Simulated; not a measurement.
# BH7NOPSi: molecular dynamics

The plan is to follow the molecule's vibrations and see whether its bonds hold. The start is relaxed first. Runs: 40 steps of 2.5 fs under a Langevin thermostat at 1000 K; 94 steps of 0.5 fs at constant energy, with velocities drawn for 300 K. SMILES of the start: BNP[SiH2]O.

Method: RKS CAM-B3LYP-D4/STO-3G.

### 1 Starting point

Bond lengths: B1–N2 1.479 Å, N2–P3 1.794 Å, P3–Si4 2.225 Å, Si4–O5 1.788 Å, B1–H6 1.169 Å, B1–H7 1.230 Å, N2–H8 1.002 Å, P3–H9 1.516 Å, Si4–H10 1.402 Å, Si4–H11 1.471 Å, O5–H12 0.963 Å. Angles (14 of 16 angles, heavy atoms first): B1–N2–P3 107.3°, N2–P3–Si4 95.0°, P3–Si4–O5 106.1°, B1–N2–H8 108.8°, P3–N2–H8 105.3°, N2–B1–H6 125.3°, N2–B1–H7 119.7°, N2–P3–H9 92.5°, Si4–P3–H9 91.4°, P3–Si4–H10 111.7°, P3–Si4–H11 109.7°, O5–Si4–H10 108.7°, O5–Si4–H11 106.8°, Si4–O5–H12 103.2°.

As a file:

```xyz
12

B    -0.8245    1.7682    1.5312
N    -0.5687    0.4548    0.9002
P     0.3599    0.7580   -0.6042
Si    0.9455   -1.3674   -0.9025
O    -0.5361   -2.2216   -1.4253
H    -0.5311    2.0612    2.6242
H    -1.4617    2.6241    0.9188
H    -1.4410    0.0655    0.5981
H     1.6365    1.0410    0.1620
H     1.9187   -1.5012   -1.9025
H     1.3445   -1.9569    0.3844
H    -0.7652   -1.7808   -2.2503
```

### 2 Relaxing the start

input.yaml

```yaml
crystal:
  periodic: [false, false, false]
  atoms:
    - { symbol: B, position_ang: [-0.8245, 1.7682, 1.5312] }
    - { symbol: "N", position_ang: [-0.5687, 0.4548, 0.9002] }
    - { symbol: P, position_ang: [0.3599, 0.758, -0.6042] }
    - { symbol: Si, position_ang: [0.9455, -1.3674, -0.9025] }
    - { symbol: O, position_ang: [-0.5361, -2.2216, -1.4253] }
    - { symbol: H, position_ang: [-0.5311, 2.0612, 2.6242] }
    - { symbol: H, position_ang: [-1.4617, 2.6241, 0.9188] }
    - { symbol: H, position_ang: [-1.441, 0.0655, 0.5981] }
    - { symbol: H, position_ang: [1.6365, 1.041, 0.162] }
    - { symbol: H, position_ang: [1.9187, -1.5012, -1.9025] }
    - { symbol: H, position_ang: [1.3445, -1.9569, 0.3844] }
    - { symbol: H, position_ang: [-0.7652, -1.7808, -2.2503] }
basis:
  gaussian: { orbitals: STO-3G }
hamiltonian:
  xc: cam_b3lyp
  dispersion: d4
relax:
  f_tol: 0.02
  max_steps: 40
```

Command:

```bash
> dft run input.yaml --threads 1 --pin off --max-ram 2048MiB --backend cpu --events-out ev --progress --plain --runs-dir out
```

Standard output (excerpt; [...] marks lines left out):

```text
Warning: RAYON_NUM_THREADS=1 ignored (pool sized by the plan → 1); use --threads N
[...]
Functional definition: CAM-B3LYP
[...]
555 factors; integrals over basis functions are off by at most 2.2e-5 eV
228 factors; integrals over basis functions are off by at most 1.1e-6 eV
[...]
mean field -21236.02440689 eV, -780.4095026590 hartree, gradient 2.4e-5 eV, S^2 0.000000; 0 other end points of the search recorded, 0 dependent functions left out
[...]
reference -21236.02450888 eV, -780.4095064069 hartree; 28, 28 occupied and 12, 12 virtual orbitals, 555 factors
relax step   1: F+E_penalty+E_count = -21236.26887855 eV  Δ(F+E_penalty+E_count) = +0.000e0 eV  max|allowed force component| = 3.690e0 eV/Å  Δτ_max = 0.0000 Å  (25 SCF iters, accepted)
[...]
relax step   5: F+E_penalty+E_count = -21237.61875228 eV  Δ(F+E_penalty+E_count) = -2.901e-1 eV  max|allowed force component| = 1.466e0 eV/Å  Δτ_max = 0.1998 Å  (26 SCF iters, accepted)
[...]
relax step   9: F+E_penalty+E_count = -21238.62669197 eV  Δ(F+E_penalty+E_count) = -1.271e-1 eV  max|allowed force component| = 3.281e-1 eV/Å  Δτ_max = 0.2000 Å  (25 SCF iters, accepted)
[...]
relax step  13: F+E_penalty+E_count = -21238.76081834 eV  Δ(F+E_penalty+E_count) = -3.747e-2 eV  max|allowed force component| = 1.324e-1 eV/Å  Δτ_max = 0.0529 Å  (26 SCF iters, accepted)
[...]
relax step  17: F+E_penalty+E_count = -21238.78248720 eV  Δ(F+E_penalty+E_count) = -4.275e-3 eV  max|allowed force component| = 1.741e-1 eV/Å  Δτ_max = 0.0868 Å  (25 SCF iters, accepted)
relax step  18: F+E_penalty+E_count = -21238.78679866 eV  Δ(F+E_penalty+E_count) = -4.311e-3 eV  max|allowed force component| = 2.770e-1 eV/Å  Δτ_max = 0.0811 Å  (25 SCF iters, accepted)
relax step  19: F+E_penalty+E_count = -21238.79062043 eV  Δ(F+E_penalty+E_count) = -3.822e-3 eV  max|allowed force component| = 3.549e-1 eV/Å  Δτ_max = 0.0789 Å  (26 SCF iters, accepted)
```

### 3 The log goes on: start relaxed

The log, continued:

```text
relax step  20: F+E_penalty+E_count = -21238.79672032 eV  Δ(F+E_penalty+E_count) = -6.100e-3 eV  max|allowed force component| = 2.189e-1 eV/Å  Δτ_max = 0.0494 Å  (25 SCF iters, accepted)
relax step  21: F+E_penalty+E_count = -21238.79122938 eV  Δ(F+E_penalty+E_count) = +5.491e-3 eV  max|allowed force component| = 1.999e-1 eV/Å  Δτ_max = 0.2000 Å  (26 SCF iters, rejected (line search))
relax step  22: F+E_penalty+E_count = -21238.80113334 eV  Δ(F+E_penalty+E_count) = -4.413e-3 eV  max|allowed force component| = 8.235e-2 eV/Å  Δτ_max = 0.0975 Å  (25 SCF iters, accepted)
relax step  23: F+E_penalty+E_count = -21238.80073837 eV  Δ(F+E_penalty+E_count) = +3.950e-4 eV  max|allowed force component| = 1.752e-1 eV/Å  Δτ_max = 0.0976 Å  (25 SCF iters, rejected (line search))
[...]
the calculation of the forces begins
reference -21238.55578864 eV, -780.5025292222 hartree; 28, 28 occupied and 12, 12 virtual orbitals, 557 factors
relax step  24: F+E_penalty+E_count = -21238.80320939 eV  Δ(F+E_penalty+E_count) = -2.076e-3 eV  max|allowed force component| = 2.760e-2 eV/Å  Δτ_max = 0.0488 Å  (26 SCF iters, accepted)
these checks for a lower state are left out or cut short: starts, cluster_reference, orbital_swaps, neighbouring_geometries, increment
557 factors; integrals over basis functions are off by at most 3.2e-5 eV
228 factors; integrals over basis functions are off by at most 1.3e-6 eV
mean field -21238.55632519 eV, -780.5025489404 hartree, gradient 1.5e-5 eV, S^2 0.000000; 0 other end points of the search recorded, 0 dependent functions left out
the calculation of the forces begins
reference -21238.55642646 eV, -780.5025526617 hartree; 28, 28 occupied and 12, 12 virtual orbitals, 557 factors
relax step  25: F+E_penalty+E_count = -21238.80411102 eV  Δ(F+E_penalty+E_count) = -9.016e-4 eV  max|allowed force component| = 2.813e-2 eV/Å  Δτ_max = 0.0488 Å  (25 SCF iters, accepted)
these checks for a lower state are left out or cut short: starts, cluster_reference, orbital_swaps, neighbouring_geometries, increment
557 factors; integrals over basis functions are off by at most 2.8e-5 eV
228 factors; integrals over basis functions are off by at most 1.3e-6 eV
mean field -21238.55600700 eV, -780.5025372471 hartree, gradient 1.5e-5 eV, S^2 0.000000; 0 other end points of the search recorded, 0 dependent functions left out
the calculation of the forces begins
reference -21238.55610798 eV, -780.5025409578 hartree; 28, 28 occupied and 12, 12 virtual orbitals, 557 factors
relax step  26: F+E_penalty+E_count = -21238.80427198 eV  Δ(F+E_penalty+E_count) = -1.610e-4 eV  max|allowed force component| = 7.471e-2 eV/Å  Δτ_max = 0.0699 Å  (25 SCF iters, accepted)
these checks for a lower state are left out or cut short: starts, cluster_reference, orbital_swaps, neighbouring_geometries, increment
557 factors; integrals over basis functions are off by at most 2.8e-5 eV
228 factors; integrals over basis functions are off by at most 1.3e-6 eV
mean field evaluation 192: about -21238.6047 eV, gradient 3.0e-1 eV
mean field -21238.55638824 eV, -780.5025512574 hartree, gradient 2.3e-5 eV, S^2 0.000000; 0 other end points of the search recorded, 0 dependent functions left out
the calculation of the forces begins
reference -21238.55648925 eV, -780.5025549692 hartree; 28, 28 occupied and 12, 12 virtual orbitals, 557 factors
relax step  27: F+E_penalty+E_count = -21238.80449734 eV  Δ(F+E_penalty+E_count) = -2.254e-4 eV  max|allowed force component| = 5.284e-2 eV/Å  Δτ_max = 0.0092 Å  (21 SCF iters, accepted)
these checks for a lower state are left out or cut short: starts, cluster_reference, orbital_swaps, neighbouring_geometries, increment
557 factors; integrals over basis functions are off by at most 2.8e-5 eV
228 factors; integrals over basis functions are off by at most 1.3e-6 eV
mean field -21238.55641562 eV, -780.5025522634 hartree, gradient 2.5e-5 eV, S^2 0.000000; 0 other end points of the search recorded, 0 dependent functions left out
the calculation of the forces begins
reference -21238.55651657 eV, -780.5025559735 hartree; 28, 28 occupied and 12, 12 virtual orbitals, 557 factors
relax step  28: F+E_penalty+E_count = -21238.80469575 eV  Δ(F+E_penalty+E_count) = -1.984e-4 eV  max|allowed force component| = 2.688e-2 eV/Å  Δτ_max = 0.0060 Å  (21 SCF iters, accepted)
these checks for a lower state are left out or cut short: starts, cluster_reference, orbital_swaps, neighbouring_geometries, increment
557 factors; integrals over basis functions are off by at most 2.8e-5 eV
228 factors; integrals over basis functions are off by at most 1.3e-6 eV
mean field -21238.55648397 eV, -780.5025547754 hartree, gradient 2.2e-5 eV, S^2 0.000000; 0 other end points of the search recorded, 0 dependent functions left out
the calculation of the forces begins
reference -21238.55658494 eV, -780.5025584859 hartree; 28, 28 occupied and 12, 12 virtual orbitals, 557 factors
relax step  29: F+E_penalty+E_count = -21238.80471376 eV  Δ(F+E_penalty+E_count) = -1.801e-5 eV  max|allowed force component| = 1.768e-2 eV/Å  Δτ_max = 0.0027 Å  (20 SCF iters, accepted)
557 factors; integrals over basis functions are off by at most 2.8e-5 eV
228 factors; integrals over basis functions are off by at most 1.3e-6 eV
mean field evaluation 224: about -21238.5565 eV, gradient 7.7e-6 eV
mean field -21238.55648397 eV, -780.5025547754 hartree, gradient 2.2e-5 eV, S^2 0.000000; 1 other end points of the search recorded, 0 dependent functions left out
the calculation of the forces begins
reference -21238.55658494 eV, -780.5025584859 hartree; 28, 28 occupied and 12, 12 virtual orbitals, 557 factors
Total energy: -21238.80481473 eV, -780.5116807623 hartree
Atom 0 at    -0.670943     1.409969     1.607125 Å, force     0.017144    -0.002461    -0.003631 eV/Å
Atom 1 at    -0.866967     1.136775     0.270749 Å, force    -0.017682     0.002126    -0.000221 eV/Å
Atom 2 at     0.341494     0.882730    -1.018463 Å, force    -0.000973     0.000263     0.003539 eV/Å
Atom 3 at     0.749032    -1.289022    -0.652081 Å, force     0.000206    -0.000380     0.002489 eV/Å
Atom 4 at    -0.401290    -2.314677    -1.394310 Å, force     0.000724     0.000623    -0.001453 eV/Å
Atom 5 at     0.417011     1.435265     2.032154 Å, force    -0.003780     0.000829     0.000834 eV/Å
Atom 6 at    -1.595529     1.609863     2.291724 Å, force    -0.003636     0.000914     0.002236 eV/Å
Atom 7 at    -1.839974     1.139223    -0.097519 Å, force     0.005544    -0.000670    -0.002951 eV/Å
Atom 8 at     1.428093     1.282228    -0.225448 Å, force     0.002225     0.000025    -0.000186 eV/Å
Atom 9 at     2.084700    -1.557166    -1.139606 Å, force     0.000164     0.000003    -0.000603 eV/Å
Atom 10 at     0.680478    -1.598669     0.752983 Å, force     0.000348    -0.000905    -0.000714 eV/Å
Atom 11 at    -0.249306    -2.191620    -2.393207 Å, force    -0.000283    -0.000366     0.000661 eV/Å
Dipole moment:     0.164402    -0.066867    -0.564844 e Å
```

It took 1.8 min on 1 thread of Arm Neoverse V1, shared host; peak memory 0.18 GiB.

Step by step:

```tsv
step	energy from step 1 (eV)	largest force component (eV/Å)
1	0.0000	3.6898
2	-0.4305	1.6019
3	-0.7646	1.1482
4	-1.0598	1.1017
5	-1.3499	1.4662
6	-1.7298	1.4311
7	-2.0136	0.9195
8	-2.2307	0.8253
9	-2.3578	0.3281
10	-2.4106	0.8994
11	-2.4464	1.0178
12	-2.4545	0.8581
13	-2.4919	0.1324
14	-2.4965	0.1864
15	-2.5029	0.0618
16	-2.5093	0.1323
17	-2.5136	0.1741
18	-2.5179	0.2770
19	-2.5217	0.3549
20	-2.5278	0.2189
21x	-2.5223	0.1999
22	-2.5323	0.0824
23x	-2.5319	0.1752
24	-2.5343	0.0276
25	-2.5352	0.0281
26	-2.5354	0.0747
27	-2.5356	0.0528
28	-2.5358	0.0269
29	-2.5358	0.0177
```

Step 1 is the start. 2 steps were tried and not accepted (21, 23; marked x where the table lists them).

After: Bond lengths: B1–N2 1.378 Å, N2–P3 1.785 Å, P3–Si4 2.240 Å, Si4–O5 1.711 Å, B1–H6 1.168 Å, B1–H7 1.168 Å, N2–H8 1.040 Å, P3–H9 1.403 Å, Si4–H10 1.447 Å, Si4–H11 1.440 Å, O5–H12 1.018 Å. Angles (14 of 16 angles, heavy atoms first): B1–N2–P3 129.2°, N2–P3–Si4 98.2°, P3–Si4–O5 112.8°, B1–N2–H8 118.4°, P3–N2–H8 112.2°, N2–B1–H6 119.3°, N2–B1–H7 119.3°, N2–P3–H9 94.3°, Si4–P3–H9 92.4°, P3–Si4–H10 107.0°, P3–Si4–H11 111.1°, O5–Si4–H10 111.3°, O5–Si4–H11 105.2°, Si4–O5–H12 104.7°.

### 4 Run 1

40 steps of 2.5 fs under a Langevin thermostat at 1000 K, from the relaxed start.

input.yaml

```yaml
crystal:
  periodic: [false, false, false]
  atoms:
    - { symbol: B, position_ang: [-0.670943, 1.409969, 1.607125] }
    - { symbol: "N", position_ang: [-0.866967, 1.136775, 0.270749] }
    - { symbol: P, position_ang: [0.341494, 0.88273, -1.018463] }
    - { symbol: Si, position_ang: [0.749032, -1.289022, -0.652081] }
    - { symbol: O, position_ang: [-0.40129, -2.314677, -1.39431] }
    - { symbol: H, position_ang: [0.417011, 1.435265, 2.032154] }
    - { symbol: H, position_ang: [-1.595529, 1.609863, 2.291724] }
    - { symbol: H, position_ang: [-1.839974, 1.139223, -0.097519] }
    - { symbol: H, position_ang: [1.428093, 1.282228, -0.225448] }
    - { symbol: H, position_ang: [2.0847, -1.557166, -1.139606] }
    - { symbol: H, position_ang: [0.680478, -1.598669, 0.752983] }
    - { symbol: H, position_ang: [-0.249306, -2.19162, -2.393207] }
basis:
  gaussian: { orbitals: STO-3G }
hamiltonian:
  xc: cam_b3lyp
  dispersion: d4
md:
  timestep: 2.5
  n_steps: 40
  ensemble: nvt_langevin
  temperature: 1000.0
  initial_velocities: maxwell_boltzmann
  seed: 75120
  friction: 0.005
```

Command:

```bash
> dft run input.yaml --threads 1 --pin off --max-ram 2048MiB --backend cpu --events-out ev --progress --plain --runs-dir out
```

Standard output (excerpt; [...] marks lines left out):

```text
Warning: RAYON_NUM_THREADS=1 ignored (pool sized by the plan → 1); use --threads N
[...]
[... 1 set-up line as earlier in the session ...]
[...]
552 factors; integrals over basis functions are off by at most 3.1e-5 eV
228 factors; integrals over basis functions are off by at most 1.3e-6 eV
[...]
mean field -21238.55649769 eV, -780.5025552794 hartree, gradient 7.1e-6 eV, S^2 0.000000; 0 other end points of the search recorded, 0 dependent functions left out
[...]
reference -21238.55659910 eV, -780.5025590063 hartree; 28, 28 occupied and 12, 12 virtual orbitals, 552 factors
md step     0: t =     0.00 fs  T =   916.7 K  F+E_penalty+E_count = -21238.80472745 eV  E_kin = 1.421860 eV  (23 SCF iters)
[...]
md step    10: t =    25.00 fs  T = 286849.2 K  F+E_penalty+E_count = -21221.53750233 eV  E_kin = 444.937475 eV  (259 SCF iters, 131 dispersion substeps)
[...]
Atom 2 at     0.686388     0.493806    -0.335780 Å, force     1.559898    -1.599240    -0.233704 eV/Å
Atom 3 at     0.002216    -1.777612    -0.114494 Å, force    -0.738119     3.578668     1.386191 eV/Å
Atom 4 at    -4.194521    -4.771836     9.049799 Å, force     0.000051     0.000051    -0.000048 eV/Å
Atom 5 at     0.925115     2.405503     3.010274 Å, force    -0.574981    -0.580327    -1.920761 eV/Å
Atom 6 at    -0.362388     0.991929     2.474597 Å, force    -1.010834    -0.289430    -0.105752 eV/Å
Atom 7 at   -30.701005     5.459817    -9.318099 Å, force     0.000046     0.000020    -0.000083 eV/Å
Atom 8 at     1.880478     0.624054    -1.206303 Å, force    -1.373343     0.004966     0.845532 eV/Å
Atom 9 at    -1.344078    -1.084803     0.104761 Å, force     0.743770    -1.549027    -0.106701 eV/Å
Atom 10 at    -0.122702    -2.112159    -1.487161 Å, force    -0.233450    -0.196294    -1.223918 eV/Å
Atom 11 at    70.902371    51.815739  -197.738988 Å, force    -0.000045    -0.000020     0.000084 eV/Å
Dipole moment:    -0.062505    -0.425474    -0.554643 e Å
```

It took 9.4 min on 1 thread of Arm Neoverse V1, shared host; peak memory 0.14 GiB.

### 5 What the atoms did

The trajectory, every 3 steps (energies from step 0):

```tsv
time (fs)	T (K)	potential energy change (meV/atom)
0.0	917	0.0
7.5	305	345.8
15.0	325114	927.2
22.5	296433	1276.7
30.0	271227	1638.7
37.5	266921	2134.0
45.0	246943	2260.9
52.5	230695	2176.5
60.0	213792	2172.1
67.5	196957	2236.6
75.0	182096	2306.5
82.5	168722	2266.1
90.0	154550	2241.3
97.5	143046	2245.4
100.0	140332	2165.1
```

time (fs), T (K) and a bar:
```
      0.0        917 
      5.0       1049 
      7.5        305 
     12.5      69761 #######
     17.5     315620 ##############################
     22.5     296433 ############################
     25.0     286849 ###########################
     30.0     271227 ##########################
     35.0     262033 #########################
     40.0     258629 #########################
     42.5     252071 ########################
     47.5     241013 #######################
     52.5     230695 ######################
     57.5     217954 #####################
     60.0     213792 ####################
     65.0     201616 ###################
     70.0     191968 ##################
     75.0     182096 #################
     77.5     177160 #################
     82.5     168722 ################
     87.5     158566 ###############
     92.5     149876 ##############
     95.0     146275 ##############
    100.0     140332 #############
```

Bonds that form or break, judged by distance (formed within 1.15 times the sum of covalent radii and held on average over 10 fs, broken when stretched by half; pairs already stretched at the start don't count as bonds):

```tsv
time (fs)	bond	event
15.0	O5–H12	breaks
25.0	Si4–O5	breaks
37.5	N2–H8	breaks
```

Reading of run 1. The run blows up, reaching 325114 K, so it describes no real motion.

### 6 Run 2

94 steps of 0.5 fs at constant energy, with velocities drawn for 300 K, from the relaxed start.

Changes to input.yaml since step 4:

```diff
@@ -21,8 +21,7 @@
 md:
-  timestep: 2.5
-  n_steps: 40
-  ensemble: nvt_langevin
-  temperature: 1000.0
+  timestep: 0.5
+  n_steps: 94
+  ensemble: nve
+  temperature: 300.0
   initial_velocities: maxwell_boltzmann
-  seed: 75120
-  friction: 0.005
+  seed: 162021
```

Command:

```bash
> dft run input.yaml --threads 1 --pin off --max-ram 2048MiB --backend cpu --events-out ev --progress --plain --runs-dir out
```

Standard output (excerpt; [...] marks lines left out):

```text
Warning: RAYON_NUM_THREADS=1 ignored (pool sized by the plan → 1); use --threads N
[...]
[... 1 set-up line as earlier in the session ...]
[...]
552 factors; integrals over basis functions are off by at most 3.1e-5 eV
228 factors; integrals over basis functions are off by at most 1.3e-6 eV
[...]
mean field -21238.55649769 eV, -780.5025552794 hartree, gradient 7.1e-6 eV, S^2 0.000000; 0 other end points of the search recorded, 0 dependent functions left out
[...]
reference -21238.55659910 eV, -780.5025590063 hartree; 28, 28 occupied and 12, 12 virtual orbitals, 552 factors
md step     0: t =     0.00 fs  T =   300.0 K  F+E_penalty+E_count = -21238.80472745 eV  E_kin = 0.387780 eV  conserved = -21238.41694746 eV  (23 SCF iters)
[...]
md step    11: t =     5.50 fs  T =   164.5 K  F+E_penalty+E_count = -21238.62909470 eV  E_kin = 0.212603 eV  conserved = -21238.41649163 eV  (21 SCF iters, 3 dispersion substeps)
[...]
md step    22: t =    11.00 fs  T =    89.6 K  F+E_penalty+E_count = -21238.53210822 eV  E_kin = 0.115801 eV  conserved = -21238.41630752 eV  (21 SCF iters, 3 dispersion substeps)
[...]
md step    33: t =    16.50 fs  T =   158.5 K  F+E_penalty+E_count = -21238.62129299 eV  E_kin = 0.204825 eV  conserved = -21238.41646765 eV  (22 SCF iters, 3 dispersion substeps)
[...]
md step    44: t =    22.00 fs  T =   169.5 K  F+E_penalty+E_count = -21238.63558994 eV  E_kin = 0.219083 eV  conserved = -21238.41650713 eV  (21 SCF iters, 3 dispersion substeps)
md step    45: t =    22.50 fs  T =   162.7 K  F+E_penalty+E_count = -21238.62670953 eV  E_kin = 0.210244 eV  conserved = -21238.41646547 eV  (22 SCF iters, 3 dispersion substeps)
```

### 7 The output, continued: dynamics from the start

The log, continued (excerpt; [...] marks lines left out):

```text
md step    46: t =    23.00 fs  T =   152.5 K  F+E_penalty+E_count = -21238.61343953 eV  E_kin = 0.197098 eV  conserved = -21238.41634105 eV  (22 SCF iters, 3 dispersion substeps)
[...]
md step    58: t =    29.00 fs  T =    99.9 K  F+E_penalty+E_count = -21238.54522674 eV  E_kin = 0.129191 eV  conserved = -21238.41603543 eV  (21 SCF iters, 3 dispersion substeps)
[...]
md step    70: t =    35.00 fs  T =   169.6 K  F+E_penalty+E_count = -21238.63539346 eV  E_kin = 0.219267 eV  conserved = -21238.41612630 eV  (27 SCF iters, 3 dispersion substeps)
[...]
md step    82: t =    41.00 fs  T =   231.3 K  F+E_penalty+E_count = -21238.71523525 eV  E_kin = 0.299012 eV  conserved = -21238.41622347 eV  (28 SCF iters, 3 dispersion substeps)
[...]
Atom 2 at     0.351781     0.859812    -1.021517 Å, force    -0.366506     0.733555    -0.090487 eV/Å
Atom 3 at     0.741064    -1.258948    -0.667095 Å, force     0.627594    -0.250148     1.604650 eV/Å
Atom 4 at    -0.407468    -2.276222    -1.343308 Å, force    -0.343262    -0.706174    -0.761813 eV/Å
Atom 5 at     0.412785     1.254906     2.064351 Å, force    -0.790901    -0.007244    -0.388821 eV/Å
Atom 6 at    -1.598972     1.668070     2.269853 Å, force     0.416552    -0.176831    -0.385254 eV/Å
Atom 7 at    -1.795261     1.330609    -0.171631 Å, force     0.375654    -0.297935     0.454776 eV/Å
Atom 8 at     1.467588     1.257592    -0.270833 Å, force    -0.064993    -0.006705     0.128704 eV/Å
Atom 9 at     2.126035    -1.308365    -1.070864 Å, force     0.011208    -0.650543    -0.280635 eV/Å
Atom 10 at     0.645949    -1.675851     0.739741 Å, force     0.177797     0.489902    -0.610795 eV/Å
Atom 11 at    -0.288791    -2.274199    -2.352511 Å, force     0.028114     0.106996     0.028156 eV/Å
Dipole moment:     0.171607    -0.090165    -0.653772 e Å
```

Run time: 4.5 min. Hardware: 1 thread of Arm Neoverse V1, shared host; peak memory 0.12 GiB.

[end of part 1 of 2]
